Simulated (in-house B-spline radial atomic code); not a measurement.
**Rg⁵⁵⁺: ionisation energy by several methods**


Program: in-house B-spline radial atomic code version 1. Level of theory: scalar-relativistic (X2C), several functionals, spin-polarised; spherical all-electron atom at the radial basis limit. These are calculated values, not measurements, unless marked.

## Step 1: Starting point

| Property | Result |
| --- | --- |
| element | roentgenium (Z = 111) |
| charge | +55 |
| electrons | 56 |
| configuration | [Kr] 4d10 4f10 |
| nucleus | Fermi, rms radius 6.052 fm |

Outer shells as boxes (Hund's rule):

[Kr] 4d10 4f10
```
[Kr] core
4d [↑↓][↑↓][↑↓][↑↓][↑↓]
4f [↑↓][↑↓][↑↓][↑ ][↑ ][↑ ][↑ ]
```

Where spins are not typed, each open shell is filled with up spins first.

The configuration is taken from the isoelectronic series, and need not be the lowest at this charge.

## Step 2: RPBE

Settings, as recorded:

```ini
Z = 111
electrons = 56.0
configuration = [Kr] 4d10 4f10
hamiltonian = x2c
method = rpbe,pbe
spin_polarised = True
nucleus = fermi
rms_radius = 6.0522139476378785
mass_number = 282
atomic_mass = 282.169343
speed_of_light = 137.035999084
```

Results of the run (chosen fields of its result record, rounded):

```text
{
  "status": "converged",
  "scf [iteration, energy, orbital gradient]": [
    [1, -43670.8101008, 8.03],
    [2, -43849.1673668, 2.42],
    [3, -43864.3142862, 0.88],
    [4, -43866.266826, 0.312],
    [5, -43866.5126817, 0.0928],
    [6, -43866.5391284, 0.00211],
    [7, -43866.5391375, 6.55e-06],
    [8, -43866.5391375, 9.61e-08]
  ],
  "energy [hartree]": {"total": -43866.5391375, "kinetic": 62715.4232521, "nuclear": -115913.956598, "coulomb": 9932.92528526, "xc": -600.931077428},
  "orbitals [hartree, bohr; first row names the columns]": [
    ["name", "occ", "eps", "<r>", "<r^2>", "<1/r>", "r_max"],
    ["1s up", 1.0, -6942.3624, 0.0089273, 0.00012131, 227.63, 0.0042461],
    ["1s down", 1.0, -6942.3631, 0.0089273, 0.00012131, 227.63, 0.0042461],
    ["2s up", 1.0, -1480.3557, 0.04062, 0.0020363, 56.898, 0.034627],
    ["2s down", 1.0, -1480.3471, 0.040619, 0.0020362, 56.899, 0.034626],
    ["2p up", 3.0, -1160.4966, 0.040797, 0.0020696, 32.467, 0.030972],
    ["2p down", 3.0, -1160.4863, 0.040796, 0.0020694, 32.468, 0.030972],
    ["3s up", 1.0, -462.62513, 0.10804, 0.013547, 19.12, 0.10096],
    ["3s down", 1.0, -462.36484, 0.108, 0.013535, 19.133, 0.10093],
    ["3p up", 3.0, -376.6164, 0.1162, 0.015808, 12.793, 0.10786],
    ["3p down", 3.0, -376.31249, 0.11613, 0.015791, 12.802, 0.10781],
    ["3d up", 5.0, -316.79167, 0.1086, 0.013762, 11.017, 0.089934],
    ["3d down", 5.0, -316.54543, 0.10852, 0.013741, 11.025, 0.089882],
    ["4s up", 1.0, -191.62706, 0.2273, 0.058525, 8.106, 0.22138],
    ["4s down", 1.0, -191.22328, 0.22744, 0.058592, 8.0955, 0.22143],
    ["4p up", 3.0, -162.47116, 0.24939, 0.070756, 5.968, 0.2431],
    ["4p down", 3.0, -162.11444, 0.24959, 0.070861, 5.9601, 0.24317],
    ["4d up", 5.0, -139.51935, 0.25554, 0.074909, 5.2318, 0.24528],
    ["4d down", 5.0, -139.16934, 0.25582, 0.075068, 5.2237, 0.2454],
    ["4f up", 7.0, -120.54154, 0.23739, 0.06408, 4.8674, 0.20281],
    ["4f down", 3.0, -120.11069, 0.23776, 0.064297, 4.8617, 0.20306]
  ],
  "sum_r [bohr^k]": {"-1": 1142.033, "1": 9.225978, "2": 2.209426},
  "ionisation_energy [hartree]": 121.812777
}
```

Wall time 0.18 s (1 thread, shared host).

The run also solves the next ion with the same method; the record keeps the difference, ionisation_energy.

## Step 3: OLYP

The settings differ from step 2 so:

```diff
@@ -4,3 +4,3 @@
 hamiltonian = x2c
-method = rpbe,pbe
+method = optx,lyp
 spin_polarised = True
```

Result record:

```text
{
  "status": "converged",
  "scf [iteration, energy, orbital gradient]": [
    [1, -43677.069132, 8.09],
    [2, -43856.979083, 2.44],
    [3, -43872.209198, 0.893],
    [4, -43874.1775278, 0.319],
    [5, -43874.4268493, 0.094],
    [6, -43874.4533398, 0.00217],
    [7, -43874.453349, 1.12e-05],
    [8, -43874.453349, 1.06e-07]
  ],
  "energy [hartree]": {"total": -43874.453349, "kinetic": 62713.9955961, "nuclear": -115917.022528, "coulomb": 9937.5621448, "xc": -608.988561585},
  "orbitals [hartree, bohr; first row names the columns]": [
    ["name", "occ", "eps", "<r>"],
    ["1s up", 1.0, -6940.8804, 0.00893],
    ["1s down", 1.0, -6940.8812, 0.00893],
    ["2s up", 1.0, -1480.6978, 0.040625],
    ["2s down", 1.0, -1480.6841, 0.040624],
    ["2p up", 3.0, -1161.0759, 0.040797],
    ["2p down", 3.0, -1161.0607, 0.040795],
    ["3s up", 1.0, -462.90773, 0.10805],
    ["3s down", 1.0, -462.62792, 0.108],
    ["3p up", 3.0, -376.95104, 0.11619],
    ["3p down", 3.0, -376.62571, 0.11612],
    ["3d up", 5.0, -317.17629, 0.10856],
    ["3d down", 5.0, -316.90995, 0.10848],
    ["4s up", 1.0, -191.81456, 0.22723],
    ["4s down", 1.0, -191.39017, 0.22737],
    ["4p up", 3.0, -162.65474, 0.24927],
    ["4p down", 3.0, -162.27726, 0.24946],
    ["4d up", 5.0, -139.71775, 0.25531],
    ["4d down", 5.0, -139.34565, 0.25559],
    ["4f up", 7.0, -120.75197, 0.23712],
    ["4f down", 3.0, -120.29559, 0.23749]
  ],
  "sum_r [bohr^k]": {"-1": 1142.017, "1": 9.219632, "2": 2.205907},
  "ionisation_energy [hartree]": 121.99634
}
```

It took 0.18 s on 1 thread, shared host.

## Step 4: BLYP

The settings differ from step 3 so:

```diff
@@ -4,3 +4,3 @@
 hamiltonian = x2c
-method = optx,lyp
+method = b88,lyp
 spin_polarised = True
```

Result record:

```text
{
  "status": "converged",
  "scf [iteration, energy, orbital gradient]": [
    [1, -43670.5564225, 8.06],
    [2, -43848.7685003, 2.43],
    [3, -43864.0822407, 0.882],
    [4, -43866.0497216, 0.311],
    [5, -43866.2958861, 0.0939],
    [6, -43866.3227029, 0.00216],
    [7, -43866.3227124, 7.48e-06],
    [8, -43866.3227124, 1.01e-07]
  ],
  "energy [hartree]": {"total": -43866.3227124, "kinetic": 62709.1990138, "nuclear": -115907.79344, "coulomb": 9932.96424332, "xc": -600.692529079},
  "orbitals [hartree, bohr; first row names the columns]": [
    ["name", "occ", "eps", "<r>"],
    ["1s up", 1.0, -6942.583, 0.0089281],
    ["1s down", 1.0, -6942.5837, 0.0089281],
    ["2s up", 1.0, -1480.3549, 0.040622],
    ["2s down", 1.0, -1480.3456, 0.040621],
    ["2p up", 3.0, -1160.6349, 0.040794],
    ["2p down", 3.0, -1160.6239, 0.040792],
    ["3s up", 1.0, -462.60272, 0.10805],
    ["3s down", 1.0, -462.34118, 0.108],
    ["3p up", 3.0, -376.63612, 0.11619],
    ["3p down", 3.0, -376.33344, 0.11613],
    ["3d up", 5.0, -316.80448, 0.10859],
    ["3d down", 5.0, -316.55794, 0.10851],
    ["4s up", 1.0, -191.58964, 0.2273],
    ["4s down", 1.0, -191.18325, 0.22744],
    ["4p up", 3.0, -162.4441, 0.24942],
    ["4p down", 3.0, -162.08274, 0.24961],
    ["4d up", 5.0, -139.49711, 0.25557],
    ["4d down", 5.0, -139.14349, 0.25585],
    ["4f up", 7.0, -120.52398, 0.23741],
    ["4f down", 3.0, -120.09423, 0.23775]
  ],
  "sum_r [bohr^k]": {"-1": 1141.94, "1": 9.22645, "2": 2.20986},
  "ionisation_energy [hartree]": 121.797076
}
```

Wall time 0.18 s (1 thread, shared host).

## Step 5: All methods side by side

| method | rung | total energy (hartree) | ΔSCF (eV) | −ε highest (eV) |
| --- | --- | --- | --- | --- |
| RPBE | GGA | -43866.5391 | 3314.69 | 3268.38 (4f down) |
| OLYP | GGA | -43874.4533 | 3319.69 | 3273.41 (4f down) |
| BLYP | GGA | -43866.3227 | 3314.27 | 3267.93 (4f down) |

What this shows: For the ionisation energy the methods span 5.42 eV, from BLYP (3314.27 eV) to OLYP (3319.69 eV), which is 0.16 % of the mean. No tabulated value is at hand. Relativistic terms that a run leaves out are large in so heavy an atom.

Members of this set that are not shown: 1 did not converge; 3 used exact exchange with fractional occupations of an open shell, which is unsound here.

What each method cost (CPU seconds, one thread, shared host; runs marked * also made radial tables):

| method | CPU time |
| --- | --- |
| RPBE | 0.18 s |
| OLYP | 0.18 s |
| BLYP | 0.18 s |
